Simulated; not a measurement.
# NbSn2Te3: what a guessed cell relaxes into, part 4 of 4

The task: take a trial cell of NbSn2Te3 to zero force and stress.

DFT PBE, scalar-relativistic, plane waves, PAW. Earlier steps stand in the parts before.

## (5) Final relaxation

The end of the coarse run is made exact in the group found at a tolerance of 0.06 Å and reduced to its primitive cell.

input.yaml

```yaml
crystal:
  lattice:
    - [3.7694608112, 0.0, 0.0]
    - [-1.8847304056, 3.2644488211, 0.0]
    - [0.0, 0.0, 14.0219062403]
  atoms:
    - { symbol: Nb, position: [0.0, 0.0, 0.0] }
    - { symbol: Sn, position: [0.3333333333, 0.6666666667, 0.3419398353] }
    - { symbol: Sn, position: [0.6666666667, 0.3333333333, 0.6580601647] }
    - { symbol: Te, position: [0.3333333333, 0.6666666667, 0.8704465478] }
    - { symbol: Te, position: [0.6666666667, 0.3333333333, 0.1295534522] }
    - { symbol: Te, position: [0.0, 0.0, 0.5] }
basis:
  ecutwfc: 420
kpoints:
  mp_grid: { grid: [12, 12, 4] }
hamiltonian:
  xc: pbe
scf:
  occupations: { method: gaussian, width: 0.1 }
output:
  forces: true
  stress: true
  eigenvalues: true
relax:
  adjacent_minimum: "off"
  f_tol: 0.01
  max_steps: 80
  cell: { stress_tol: 0.05 }
```

Started as:

```sh
dft run input.yaml --threads 1 --pin off --max-ram 2560MiB --backend cpu --events-out ev --progress --plain --runs-dir out
```

Log:

```text
Warning: RAYON_NUM_THREADS=1 ignored (pool sized by the plan → 1); use --threads N
[... 10 set-up lines as earlier in the session ...]
Crystal: 6 atoms, lattice volume = 172.543 Å³
Basis set: ecut = 420 eV, 3395 PW (Γ), exchange–correlation on 54×54×192 points (8 copies of the dense FFT grid, shifted against one another)
Bands: 54, of which v1, the nominal top of the filled ones, is band 45 counted from 1 (44 counted from 0)
[... 1 set-up line as earlier in the session ...]
Space group: P-3m1 (ITA 164), of the structure as read, at distance tolerance 5.6e-5 Å
k-points: 69 of 576
[... 10 set-up lines as earlier in the session ...]
SCF iter   1: F=—  HF=-37541.545174 eV  |F-HF|=—  |Δ(HF+E_count)|=         —  Δρ=2.05e-3  dr2=9.89e-3  ethr=1.77e-3  ⟨swp⟩=7.6  Hψ=14773  notcnv=0  defer=1
preconditioner: auto → Kerker (q_TF=auto, 2.443 Å⁻¹)  [metal: Δε(μ)=0.007 eV  Ē_g=7.132 eV  σ=0.100 eV  W_gap=0.04  n_scr=52 (ndim 8)  ℏωp=15.7 eV  f_vac=0.004  D(μ)=4.15/eV (n_scr^D=26)]
SCF iter   2: F=—  HF=-37541.545515 eV  |F-HF|=—  |Δ(HF+E_count)|=   3.41e-4  Δρ=1.24e-3  dr2=4.54e-3  ethr=1.11e-5  ⟨swp⟩=2.0  Hψ=6212  notcnv=0  defer=1
SCF iter   3: F=—  HF=-37541.545546 eV  |F-HF|=—  |Δ(HF+E_count)|=   3.03e-5  Δρ=2.60e-4  dr2=5.31e-4  ethr=5.10e-6  ⟨swp⟩=2.0  Hψ=4199  notcnv=0  defer=1
SCF iter   4: F=—  HF=-37541.545538 eV  |F-HF|=—  |Δ(HF+E_count)|=   7.18e-6  Δρ=1.05e-4  dr2=9.46e-5  ethr=5.97e-7  ⟨swp⟩=1.9  Hψ=3708  notcnv=0  defer=1
SCF iter   5: F=—  HF=-37541.545552 eV  |F-HF|=—  |Δ(HF+E_count)|=   1.36e-5  Δρ=3.44e-5  dr2=6.97e-6  ethr=1.06e-7  ⟨swp⟩=2.0  Hψ=4576  notcnv=0  defer=1
SCF iter   6: F=—  HF=-37541.545552 eV  |F-HF|=—  |Δ(HF+E_count)|=   1.25e-7  Δρ=1.28e-5  dr2=1.51e-6  ethr=7.84e-9  ⟨swp⟩=2.5  Hψ=4919  notcnv=0  defer=1
SCF iter   7: F=—  HF=-37541.545552 eV  |F-HF|=—  |Δ(HF+E_count)|=   1.03e-7  Δρ=5.39e-6  dr2=2.08e-7  ethr=1.69e-9  ⟨swp⟩=2.1  Hψ=4346  notcnv=0  defer=1
SCF iter   8: F=-37541.545552 eV  HF=-37541.545552 eV  |F-HF|=1.80e-8  |Δ(HF+E_count)|=   1.35e-8  Δρ=2.06e-6  dr2=2.92e-8  ethr=1.12e-10  ⟨swp⟩=9.7  Hψ=15511  notcnv=0
SCF 1 converged in 8 iterations: F = -37541.545552 eV  dr2 = 2.92e-8
relax step   1: F+E_penalty+E_count = -37541.54555200 eV  Δ(F+E_penalty+E_count) = +0.000e0 eV  max|allowed force component| = 1.357e-1 eV/Å  Δτ_max = 0.0000 Å  P = -0.026 GPa  Ω = 172.543 Å³  (8 SCF iters, dr2 threshold 1.00e-7 eV, accepted)
Crystal: 6 atoms, lattice volume = 173.568 Å³
Basis set: ecut = 420 eV, 3407 PW (Γ), exchange–correlation on 54×54×192 points (8 copies of the dense FFT grid, shifted against one another)
[... 2 set-up lines as earlier in the session ...]
iter 1 solved again at ethr=2.28e-5 eV; its pass at ethr=3.10e-3 eV (dr2=2.03e-2 eV) is discarded
SCF iter   1: F=—  HF=-37541.553569 eV  |F-HF|=—  |Δ(HF+E_count)|=         —  Δρ=1.31e-3  dr2=2.08e-2  ethr=2.28e-5  ⟨swp⟩=1.2  Hψ=16926  notcnv=0
preconditioner: auto → Kerker (q_TF=auto, 2.441 Å⁻¹)  [metal: Δε(μ)=0.012 eV  Ē_g=7.164 eV  σ=0.100 eV  W_gap=0.07  n_scr=52 (ndim 8)  ℏωp=15.7 eV  f_vac=0.005  D(μ)=4.11/eV (n_scr^D=26)]
SCF iter   2: F=—  HF=-37541.552908 eV  |F-HF|=—  |Δ(HF+E_count)|=   6.61e-4  Δρ=7.66e-4  dr2=7.65e-3  ethr=2.28e-5  ⟨swp⟩=1.0  Hψ=3726  notcnv=0
SCF iter   3: F=—  HF=-37541.552512 eV  |F-HF|=—  |Δ(HF+E_count)|=   3.96e-4  Δρ=1.43e-4  dr2=1.33e-4  ethr=8.59e-6  ⟨swp⟩=1.0  Hψ=3726  notcnv=0
SCF iter   4: F=—  HF=-37541.552508 eV  |F-HF|=—  |Δ(HF+E_count)|=   3.91e-6  Δρ=4.07e-5  dr2=8.97e-6  ethr=1.49e-7  ⟨swp⟩=2.0  Hψ=4800  notcnv=0
SCF iter   5: F=—  HF=-37541.552507 eV  |F-HF|=—  |Δ(HF+E_count)|=   9.05e-7  Δρ=1.62e-5  dr2=2.11e-6  ethr=1.01e-8  ⟨swp⟩=2.5  Hψ=6013  notcnv=0
SCF iter   6: F=-37541.552507 eV  HF=-37541.552507 eV  |F-HF|=7.34e-8  |Δ(HF+E_count)|=   4.43e-8  Δρ=5.69e-6  dr2=1.63e-7  ethr=6.74e-10  ⟨swp⟩=6.4  Hψ=14621  notcnv=0
SCF 2 converged in 6 iterations: F = -37541.552507 eV  dr2 = 1.63e-7
relax step   2: F+E_penalty+E_count = -37541.55250691 eV  Δ(F+E_penalty+E_count) = -6.955e-3 eV  max|allowed force component| = 3.339e-2 eV/Å  Δτ_max = 0.0397 Å  P = +0.320 GPa  Ω = 173.568 Å³  energy of the carried Pulay correction = -1.808e-4 eV  (6 SCF iters, dr2 threshold 6.00e-7 eV, accepted)
Crystal: 6 atoms, lattice volume = 174.521 Å³
Basis set: ecut = 420 eV, 3431 PW (Γ), exchange–correlation on 54×54×192 points (8 copies of the dense FFT grid, shifted against one another)
iter 1 solved again at ethr=8.94e-6 eV; its pass at ethr=3.10e-3 eV (dr2=7.95e-3 eV) is discarded
SCF iter   1: F=—  HF=-37541.553708 eV  |F-HF|=—  |Δ(HF+E_count)|=         —  Δρ=5.83e-4  dr2=7.80e-3  ethr=8.94e-6  ⟨swp⟩=2.9  Hψ=16128  notcnv=0
preconditioner: auto → Kerker (q_TF=auto, 2.439 Å⁻¹)  [metal: Δε(μ)=0.005 eV  Ē_g=7.134 eV  σ=0.100 eV  W_gap=0.03  n_scr=52 (ndim 8)  ℏωp=15.7 eV  f_vac=0.005  D(μ)=4.12/eV (n_scr^D=26)]
SCF iter   2: F=—  HF=-37541.553503 eV  |F-HF|=—  |Δ(HF+E_count)|=   2.05e-4  Δρ=3.09e-4  dr2=3.03e-3  ethr=8.77e-6  ⟨swp⟩=1.0  Hψ=3726  notcnv=0
SCF iter   3: F=—  HF=-37541.553380 eV  |F-HF|=—  |Δ(HF+E_count)|=   1.23e-4  Δρ=7.17e-5  dr2=1.25e-4  ethr=3.41e-6  ⟨swp⟩=1.0  Hψ=3726  notcnv=0
SCF iter   4: F=—  HF=-37541.553378 eV  |F-HF|=—  |Δ(HF+E_count)|=   2.15e-6  Δρ=2.89e-5  dr2=1.18e-5  ethr=1.40e-7  ⟨swp⟩=1.3  Hψ=3747  notcnv=0
SCF iter   5: F=—  HF=-37541.553377 eV  |F-HF|=—  |Δ(HF+E_count)|=   1.25e-6  Δρ=1.24e-5  dr2=1.61e-6  ethr=1.33e-8  ⟨swp⟩=2.1  Hψ=5906  notcnv=0
SCF iter   6: F=-37541.553376 eV  HF=-37541.553376 eV  |F-HF|=2.98e-8  |Δ(HF+E_count)|=   1.34e-7  Δρ=4.38e-6  dr2=8.88e-8  ethr=5.94e-10  ⟨swp⟩=6.9  Hψ=14596  notcnv=0
SCF 3 converged in 6 iterations: F = -37541.553376 eV  dr2 = 8.88e-8
relax step   3: F+E_penalty+E_count = -37541.55337643 eV  Δ(F+E_penalty+E_count) = -8.695e-4 eV  max|allowed force component| = 1.565e-2 eV/Å  Δτ_max = 0.0012 Å  P = -0.007 GPa  Ω = 174.521 Å³  energy of the carried Pulay correction = -3.479e-4 eV  (6 SCF iters, dr2 threshold 5.29e-7 eV, accepted)
Crystal: 6 atoms, lattice volume = 174.652 Å³
iter 1 solved again at ethr=5.11e-8 eV; its pass at ethr=3.10e-3 eV (dr2=4.55e-5 eV) is discarded
SCF iter   1: F=—  HF=-37541.553498 eV  |F-HF|=—  |Δ(HF+E_count)|=         —  Δρ=9.29e-5  dr2=3.87e-5  ethr=5.11e-8  ⟨swp⟩=3.0  Hψ=17171  notcnv=0
preconditioner: auto → Kerker (q_TF=auto, 2.438 Å⁻¹)  [metal: Δε(μ)=0.003 eV  Ē_g=7.130 eV  σ=0.100 eV  W_gap=0.02  n_scr=52 (ndim 8)  ℏωp=15.6 eV  f_vac=0.005  D(μ)=4.13/eV (n_scr^D=26)]
SCF iter   2: F=—  HF=-37541.553499 eV  |F-HF|=—  |Δ(HF+E_count)|=   1.05e-6  Δρ=5.50e-5  dr2=2.03e-5  ethr=4.35e-8  ⟨swp⟩=1.0  Hψ=3726  notcnv=0
SCF iter   3: F=—  HF=-37541.553493 eV  |F-HF|=—  |Δ(HF+E_count)|=   6.46e-6  Δρ=1.12e-5  dr2=3.22e-6  ethr=2.28e-8  ⟨swp⟩=1.0  Hψ=3728  notcnv=0
SCF iter   4: F=—  HF=-37541.553493 eV  |F-HF|=—  |Δ(HF+E_count)|=   8.39e-7  Δρ=7.39e-6  dr2=5.51e-7  ethr=3.62e-9  ⟨swp⟩=1.1  Hψ=3731  notcnv=0
SCF iter   5: F=—  HF=-37541.553493 eV  |F-HF|=—  |Δ(HF+E_count)|=   1.88e-8  Δρ=2.30e-6  dr2=2.69e-8  ethr=6.19e-10  ⟨swp⟩=1.6  Hψ=3780  notcnv=0
SCF iter   6: F=-37541.553493 eV  HF=-37541.553493 eV  |F-HF|=5.97e-10  |Δ(HF+E_count)|=  2.40e-10  Δρ=7.53e-7  dr2=1.90e-9  ethr=1.72e-11  ⟨swp⟩=6.1  Hψ=13357  notcnv=0
SCF 4 converged in 6 iterations: F = -37541.553493 eV  dr2 = 1.90e-9
relax step   4: F+E_penalty+E_count = -37541.55349347 eV  Δ(F+E_penalty+E_count) = -1.170e-4 eV  max|allowed force component| = 8.835e-3 eV/Å  Δτ_max = 0.0024 Å  P = -0.007 GPa  Ω = 174.652 Å³  energy of the carried Pulay correction = -3.709e-4 eV  (6 SCF iters, dr2 threshold 1.53e-8 eV, accepted)
Crystal: 6 atoms, lattice volume = 174.860 Å³
iter 1 solved again at ethr=1.05e-7 eV; its pass at ethr=3.10e-3 eV (dr2=9.36e-5 eV) is discarded
SCF iter   1: F=—  HF=-37541.553577 eV  |F-HF|=—  |Δ(HF+E_count)|=         —  Δρ=1.66e-4  dr2=6.79e-5  ethr=1.05e-7  ⟨swp⟩=3.0  Hψ=19375  notcnv=0
preconditioner: auto → Kerker (q_TF=auto, 2.438 Å⁻¹)  [metal: Δε(μ)=0.005 eV  Ē_g=7.128 eV  σ=0.100 eV  W_gap=0.03  n_scr=52 (ndim 8)  ℏωp=15.6 eV  f_vac=0.005  D(μ)=4.15/eV (n_scr^D=26)]
SCF iter   2: F=—  HF=-37541.553571 eV  |F-HF|=—  |Δ(HF+E_count)|=   6.57e-6  Δρ=9.93e-5  dr2=3.36e-5  ethr=7.62e-8  ⟨swp⟩=1.0  Hψ=3726  notcnv=0
SCF iter   3: F=—  HF=-37541.553564 eV  |F-HF|=—  |Δ(HF+E_count)|=   7.07e-6  Δρ=1.62e-5  dr2=4.70e-6  ethr=3.77e-8  ⟨swp⟩=2.1  Hψ=4727  notcnv=0
SCF iter   4: F=—  HF=-37541.553563 eV  |F-HF|=—  |Δ(HF+E_count)|=   6.02e-8  Δρ=7.55e-6  dr2=1.03e-6  ethr=5.29e-9  ⟨swp⟩=1.2  Hψ=3747  notcnv=0
SCF iter   5: F=—  HF=-37541.553563 eV  |F-HF|=—  |Δ(HF+E_count)|=   3.56e-8  Δρ=2.92e-6  dr2=5.23e-8  ethr=1.16e-9  ⟨swp⟩=1.7  Hψ=3831  notcnv=0
SCF iter   6: F=—  HF=-37541.553563 eV  |F-HF|=—  |Δ(HF+E_count)|=   2.63e-9  Δρ=8.65e-7  dr2=3.67e-9  ethr=5.88e-11  ⟨swp⟩=2.5  Hψ=6307  notcnv=0
SCF iter   7: F=—  HF=-37541.553563 eV  |F-HF|=—  |Δ(HF+E_count)|=  2.91e-11  Δρ=3.51e-7  dr2=4.96e-10  ethr=4.13e-12  ⟨swp⟩=2.0  Hψ=6236  notcnv=0
SCF iter   8: F=—  HF=-37541.553563 eV  |F-HF|=—  |Δ(HF+E_count)|=  2.18e-11  Δρ=1.46e-7  dr2=8.11e-11  ethr=1.00e-12  ⟨swp⟩=2.9  Hψ=6325  notcnv=0
SCF iter   9: F=-37541.553563 eV  HF=-37541.553563 eV  |F-HF|=1.46e-11  |Δ(HF+E_count)|=  7.28e-12  Δρ=4.49e-8  dr2=1.36e-11  ethr=1.00e-12  ⟨swp⟩=4.4  Hψ=11245  notcnv=0
SCF 5 converged in 9 iterations: F = -37541.553563 eV  dr2 = 1.36e-11
relax step   5: F+E_penalty+E_count = -37541.55356346 eV  Δ(F+E_penalty+E_count) = -6.999e-5 eV  max|allowed force component| = 3.791e-3 eV/Å  Δτ_max = 0.0047 Å  P = -0.001 GPa  Ω = 174.860 Å³  energy of the carried Pulay correction = -4.072e-4 eV  (9 SCF iters, accepted)
Initial wavefunctions: pseudopotential atomic-orbital guess (no wavefunctions were taken with the density)
iter 1 solved again at ethr=1.99e-7 eV; its pass at ethr=3.10e-3 eV (dr2=1.78e-4 eV) is discarded
SCF iter   1: F=—  HF=-37541.553634 eV  |F-HF|=—  |Δ(HF+E_count)|=         —  Δρ=1.28e-4  dr2=6.44e-7  ethr=1.99e-7  ⟨swp⟩=4.0  Hψ=25147  notcnv=0
preconditioner: auto → Kerker (q_TF=auto, 2.438 Å⁻¹)  [metal: Δε(μ)=0.006 eV  Ē_g=7.129 eV  σ=0.100 eV  W_gap=0.03  n_scr=52 (ndim 8)  ℏωp=15.6 eV  f_vac=0.005  D(μ)=4.15/eV (n_scr^D=26)]
SCF iter   2: F=—  HF=-37541.553885 eV  |F-HF|=—  |Δ(HF+E_count)|=   2.51e-4  Δρ=6.50e-5  dr2=1.64e-7  ethr=7.24e-10  ⟨swp⟩=2.3  Hψ=6665  notcnv=0
SCF iter   3: F=—  HF=-37541.553973 eV  |F-HF|=—  |Δ(HF+E_count)|=   8.81e-5  Δρ=3.50e-6  dr2=8.10e-10  ethr=1.85e-10  ⟨swp⟩=2.0  Hψ=4326  notcnv=0
SCF iter   4: F=—  HF=-37541.553973 eV  |F-HF|=—  |Δ(HF+E_count)|=   2.46e-7  Δρ=2.94e-7  dr2=1.04e-10  ethr=1.00e-12  ⟨swp⟩=2.0  Hψ=6742  notcnv=0
iter 5 did not close the SCF: its close was put off for the readings that it lacked (scf_convergence_deferred on its scf_iter line)
SCF iter   5: F=-37541.553973 eV  HF=-37541.553973 eV  |F-HF|=2.18e-11  |Δ(HF+E_count)|=  4.00e-10  Δρ=5.27e-8  dr2=1.91e-11  ethr=1.00e-12  ⟨swp⟩=1.0  Hψ=3726  notcnv=0
iter 6 did not close the SCF: its close was put off for the readings that it lacked (scf_convergence_deferred on its scf_iter line)
SCF iter   6: F=-37541.553973 eV  HF=-37541.553973 eV  |F-HF|=7.28e-12  |Δ(HF+E_count)|=    0.00e0  Δρ=2.81e-8  dr2=8.36e-12  ethr=1.00e-12  ⟨swp⟩=1.0  Hψ=3726  notcnv=0
iter 7 did not close the SCF: its close was put off for the readings that it lacked (scf_convergence_deferred on its scf_iter line)
SCF iter   7: F=-37541.553973 eV  HF=-37541.553973 eV  |F-HF|=1.46e-11  |Δ(HF+E_count)|=  7.28e-12  Δρ=7.45e-9  dr2=5.24e-13  ethr=1.00e-12  ⟨swp⟩=1.0  Hψ=3726  notcnv=0
iter 8 did not close the SCF: its close was put off for the readings that it lacked (scf_convergence_deferred on its scf_iter line)
SCF iter   8: F=-37541.553973 eV  HF=-37541.553973 eV  |F-HF|=7.28e-12  |Δ(HF+E_count)|=  7.28e-12  Δρ=2.72e-9  dr2=6.18e-14  ethr=1.00e-12  ⟨swp⟩=1.0  Hψ=3726  notcnv=0
SCF iter   9: F=-37541.553973 eV  HF=-37541.553973 eV  |F-HF|=0.00e0  |Δ(HF+E_count)|=    0.00e0  Δρ=1.27e-9  dr2=6.46e-15  ethr=1.00e-12  ⟨swp⟩=2.0  Hψ=8538  notcnv=0
SCF 6 converged in 9 iterations: F = -37541.553973 eV  dr2 = 6.46e-15
relax step   6: F+E_penalty+E_count = -37541.55397288 eV  Δ(F+E_penalty+E_count) = -4.094e-4 eV  max|allowed force component| = 3.822e-3 eV/Å  Δτ_max = 0.0000 Å  P = -0.001 GPa  Ω = 174.860 Å³  stress off target by 5.85e-3 GPa  SCF on the basis re-selected at this cell (its energy is not comparable with the rows above)  (9 SCF iters)
basis re-selected at this cell: Δ(F+E_penalty+E_count) = -4.094e-4 eV, ΔP = +0.000 GPa vs the last step (what re-selecting the basis moved, of the pressure what is left beyond the Pulay correction that the steps carried, after the strain that the cell walked since its last selection, with what the two solves' SCF thresholds leave and, on support functions, any second-order correction that the steps lacked; it is no measure of the basis error at this ecutwfc). This SCF's stress stands 5.85e-3 GPa from its target on what of the cell is left free (relax.cell.stress_tol is 5.00e-2 GPa) and its largest allowed force component is 3.82e-3 eV/Å (relax.f_tol is 1.00e-2 eV/Å): within both
SCF converged after 9 iterations
Free energy (F): -37541.553973 eV
Harris-Foulkes:  -37541.553973 eV  (|F-HF|=0.00e0)
Internal energy: -37541.533237 eV  (E = F + TS)
E sigma→0 (E₀):  -37541.543605 eV
Entropy (-TS):   -0.020736 eV (-3.456 meV/atom)
Fermi energy:    10.392180 eV
--- Per-component energies (eV) ---
  E_band       = -1062.849504
  E_kinetic    = 1303.987139
  E_local      = -6708.906637  (includes V_loc(G=0)·N_el)
  E_nonlocal   = -875.898514
  E_hartree    = 3942.449741
  E_xc         = -1313.197569
  E_vxc        = -716.504564  (∫ρ·V_xc dr)
  E_paw        = -25328.586086  (= ΣΔE_a)
  E_vpaw       = -1950.425878  (= ΣTr[D̂ρ^β])
  E_aug_tail   = -0.000533  (compensation charges beyond the density's cutoff)
  E_ewald      = -8561.380777
  E_smearing   = -0.020736  (= −TS)
  E_closure    = -0.000000  (closes the sum)
  Σ components = -37541.553973   (vs F -37541.553973, Δ=0.00e0)
--- Forces (eV/Å), atoms counted from 1 ---
  atom   1  Nb     0.00000000    -0.00000000     0.00000000
  atom   2  Sn     0.00000000    -0.00000000    -0.00151134
  atom   3  Sn    -0.00000000     0.00000000     0.00151134
  atom   4  Te     0.00000000    -0.00000000     0.00382243
  atom   5  Te     0.00000000     0.00000000    -0.00382243
  atom   6  Te     0.00000000    -0.00000000     0.00000000
  max |Σ_I F_I| component: 8.10e-18 eV/Å
--- Stress (GPa, compression-positive) ---
        0.001795      -0.000000       0.000000
       -0.000000       0.001795       0.000000
        0.000000       0.000000      -0.005851
  P = ⅓ Tr σ = -0.0008 GPa (-0.008 kbar)
--- Band table (eV; the first three rows and the last of 69) ---
  k-point 0: bands = ["-45.0630", "-26.6245", "-26.5990", "-26.5990", "-26.5305", "-26.5305", "-26.4118", "-26.4118", "-26.4085", "-26.4085", "-26.3898", "-26.3898", "-26.3893", "-26.3893", "-26.3797", "-26.3789", "-21.1169", "-21.1169", "-21.0728", "-11.2616", "-11.2587", "-11.2484", "-11.2484", "-11.2470", "-11.2470", "-11.2321", "-11.2321", "-11.2319", "-11.2319", "-2.5272", "-1.9525", "-1.2272", "1.4824", "3.3777", "5.9338", "6.8663", "8.1053", "8.1053", "10.0003", "10.2086", "10.3610", "10.3610", "10.3636", "10.3636", "10.9170", "10.9170", "12.5273", "13.5551", "13.5551", "14.0875", "14.0875", "14.8853", "14.8853", "14.9273"]
  k-point 1: bands = ["-45.0630", "-26.6245", "-26.5990", "-26.5990", "-26.5305", "-26.5305", "-26.4118", "-26.4118", "-26.4085", "-26.4085", "-26.3898", "-26.3898", "-26.3893", "-26.3893", "-26.3797", "-26.3789", "-21.1169", "-21.1169", "-21.0728", "-11.2616", "-11.2587", "-11.2484", "-11.2484", "-11.2470", "-11.2470", "-11.2321", "-11.2321", "-11.2319", "-11.2319", "-2.5248", "-1.9618", "-1.2154", "1.4511", "3.4825", "5.5532", "7.4175", "8.1053", "8.1053", "9.2799", "10.3592", "10.3592", "10.3660", "10.3660", "10.6285", "10.9157", "10.9157", "12.6742", "13.5956", "13.5956", "14.0110", "14.0110", "14.7529", "14.9321", "14.9321"]
  k-point 2: bands = ["-45.0630", "-26.6245", "-26.5990", "-26.5990", "-26.5305", "-26.5305", "-26.4118", "-26.4118", "-26.4085", "-26.4085", "-26.3898", "-26.3898", "-26.3893", "-26.3893", "-26.3797", "-26.3789", "-21.1169", "-21.1169", "-21.0728", "-11.2616", "-11.2587", "-11.2484", "-11.2484", "-11.2470", "-11.2470", "-11.2321", "-11.2321", "-11.2320", "-11.2320", "-2.5222", "-1.9710", "-1.2038", "1.4212", "3.6008", "5.2775", "8.1053", "8.1053", "8.2367", "8.4353", "10.3582", "10.3582", "10.3675", "10.3675", "10.7830", "10.9145", "10.9145", "12.8382", "13.6530", "13.6530", "13.9220", "13.9220", "14.5969", "14.9746", "14.9746"]
  k-point 68: bands = ["-45.0566", "-26.6199", "-26.6012", "-26.6012", "-26.5257", "-26.5257", "-26.4110", "-26.4064", "-26.4064", "-26.4043", "-26.3909", "-26.3909", "-26.3895", "-26.3893", "-26.3746", "-26.3746", "-21.1847", "-21.1847", "-21.0392", "-11.2585", "-11.2516", "-11.2488", "-11.2488", "-11.2319", "-11.2319", "-11.2236", "-11.2235", "-11.2221", "-11.2221", "-0.4656", "-0.2941", "-0.2941", "3.7220", "3.7220", "6.0347", "6.1568", "6.1568", "6.5320", "6.8811", "6.8811", "7.3212", "7.6485", "7.6485", "9.8334", "9.8334", "10.2072", "11.3312", "11.6316", "11.6316", "12.4594", "12.4594", "12.4632", "14.4127", "14.4127"]
--- Relaxed structure (5 steps of the walk, 5 accepted, 1 SCFs on fresh bases) ---
  F+E_penalty+E_count = -37541.55397288 eV   max|allowed force component| = 3.822e-3 eV/Å   (the final SCF, on the basis selected at the relaxed cell)
  cell:  # Å, volume = 174.8598 Å³
    - [3.7909765843999708, -6.520151255212344e-35, -1.7387070013899583e-33]
    - [-1.8954882921999854, 3.2830820272423367, 1.5469474955186852e-33]
    - [-1.2935529919976244e-32, 2.490089509595427e-32, 14.049376395519491]
  atoms:
    - { symbol: Nb, position: [3.9687326575555316e-34, -3.1547057287451096e-35, -1.0309603215663854e-19] }
    - { symbol: Sn, position: [0.33333333333333337, 0.6666666666666667, 0.34515164282817323] }
    - { symbol: Sn, position: [0.6666666666666667, 0.33333333333333337, 0.6548483571718268] }
    - { symbol: Te, position: [0.33333333333333337, 0.6666666666666667, 0.8717571721784011] }
    - { symbol: Te, position: [0.6666666666666667, 0.33333333333333337, 0.12824282782159888] }
    - { symbol: Te, position: [-6.475278740259283e-34, -9.791878820390633e-35, 0.5] }
```

Wall time 6.6 min (1 thread of Arm Neoverse N1, shared host); peak memory 0.76 GiB.

Step by step:

| step | energy from step 1 (eV/cell) | largest force component (eV/Å) | pressure (GPa) | volume (Å³) |
| --- | --- | --- | --- | --- |
| 1 | 0.0000 | 0.1357 | -0.03 | 172.54 |
| 2 | -0.0070 | 0.0334 | 0.32 | 173.57 |
| 3 | -0.0078 | 0.0156 | -0.01 | 174.52 |
| 4 | -0.0079 | 0.0088 | -0.01 | 174.65 |
| 5 | -0.0080 | 0.0038 | 0.00 | 174.86 |
| 6 | -0.0084 | 0.0038 | 0.00 | 174.86 |

Step 1 is the start. Step 6 repeats the geometry before it on a plane-wave basis chosen anew for that cell, so its energy need not be comparable with the rows above.

|  | before | after | change |
| --- | --- | --- | --- |
| a (Å) | 3.769 | 3.791 | +0.6 % |
| b (Å) | 3.769 | 3.791 | +0.6 % |
| c (Å) | 14.022 | 14.049 | +0.2 % |
| volume (Å³/atom) | 28.76 | 29.14 | +1.3 % |
| shortest distance (Å) | 2.835 | 2.835 | 0.0 % |
| space group (0.01 Å) | P-3m1 | P-3m1 | same |

The run keeps the 12 symmetry operations of the start, so it could not have lowered the symmetry.

## (6) Results

The summary covers parts 1 to 4. Changes of volume or cell count from the first structure of part 1.

| quantity | value |
| --- | --- |
| symmetry at the end (tolerance 0.05 Å) | space group P-3m1 (No. 164) |
| conventional cell | a = 3.791 Å, b = 3.791 Å, c = 14.049 Å, α = 90.00°, β = 90.00°, γ = 120.00° |
| volume | 29.14 Å³/atom |
| energy over the elements, grey Sn | -0.16 eV/atom |
| gap on the mesh | none (metal) |

What this shows: The space group P-3m1 (No. 164) is kept, and the volume per atom grows by 19.5 % from the first guess. A negative formation energy is needed for stability but isn't enough; other structures and compounds were not set against it here. No finished test with a distortion of lower symmetry is shown, so the end may be a saddle point. Spin-orbit coupling is left out for Te. Layers here are held mostly by dispersion, which this level lacks, so their spacing and the stiffness across them are unreliable there. Other magnetic orders were not searched.
